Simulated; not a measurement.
Task: energies of removing a hydrogen of C₂H₄FNSn, SMILES [CH3][SnH]([F])[C]#N, with the program's Python interface. Give the script and its output. Use (for the species named): r2scan0, def2-SVP basis, multiplicity 1.

```xyz
9

C    -0.7594   -1.2100   -0.3272
Sn    0.6202    0.1916    0.4937
F     2.3851   -0.3951    0.0261
C     0.3730    2.1182   -0.2935
N     0.1211    3.1578   -0.7414
H    -0.6379   -2.1644    0.0734
H    -1.8054   -0.8243   -0.0767
H    -0.6551   -1.1736   -1.4488
H     0.4469    0.2535    2.2773
```

`c2h4fnsn.py`
```python
'''X-H bond energies of C2H4FNSn without relaxation.'''

import dft as az

BASIS_SET = 'def2-SVP'
XC = 'r2scan0'


def energy_of(molecule, charge=0, unpaired=0):
    calc = molecule.calculation().basis(gaussian=BASIS_SET).functional(XC)
    if charge:
        calc = calc.charge(charge)
    if unpaired:
        calc = calc.spin('collinear', total=unpaired)
    return calc.run(threads=1, pin='off').report['free_energy_ev']

def without(molecule, index):
    rest = az.Crystal.molecule()
    for i, site in enumerate(molecule.cartesian_sites):
        if i != index:
            rest = rest.atom(site.symbol, site.position_ang)
    return rest


def main() -> None:
    system = (
        az.Crystal.molecule()
        .atom('C', [-0.7594, -1.21, -0.3272])
        .atom('Sn', [0.6202, 0.1916, 0.4937])
        .atom('F', [2.3851, -0.3951, 0.0261])
        .atom('C', [0.373, 2.1182, -0.2935])
        .atom('N', [0.1211, 3.1578, -0.7414])
        .atom('H', [-0.6379, -2.1644, 0.0734])
        .atom('H', [-1.8054, -0.8243, -0.0767])
        .atom('H', [-0.6551, -1.1736, -1.4488])
        .atom('H', [0.4469, 0.2535, 2.2773])
    )

    whole = energy_of(system, 0)
    hydrogen = energy_of(az.Crystal.molecule().atom('H', (0, 0, 0)), 0, 1)
    print(f'E(molecule) = {whole:.5f} eV, E(H) = {hydrogen:.5f} eV')
    for index in [7, 8]:
        radical = energy_of(without(system, index), 0, 1)
        print(f'H{index}: homolysis {96.485332 * (radical + hydrogen - whole):.1f} kJ/mol')
        anion = energy_of(without(system, index), -1)
        print(f'H{index}: loss of a proton {96.485332 * (anion - whole):.1f} kJ/mol')


if __name__ == '__main__':
    main()
```

```console
$ python c2h4fnsn.py
E(molecule) = -12169.28011 eV, E(H) = -13.58464 eV
H7: homolysis 470.9 kJ/mol
H7: loss of a proton 1646.3 kJ/mol
H8: homolysis 309.1 kJ/mol
H8: loss of a proton 1442.8 kJ/mol
```

Total energies depend on the basis set; only differences at equal settings carry meaning. The geometry is a force-field or estimated start, not a minimum of this method, and the basis set is short of its limit. All parts are taken at fixed geometry, without zero-point energy. def2 sets replace the cores of elements past krypton by effective core potentials. The spin-orbit lowering of heavy atoms is left out. Anions want diffuse functions, which this basis lacks. Run time: 48 s on 1 thread of Arm Neoverse V1, with other jobs on the host, peak memory 0.39 GiB.
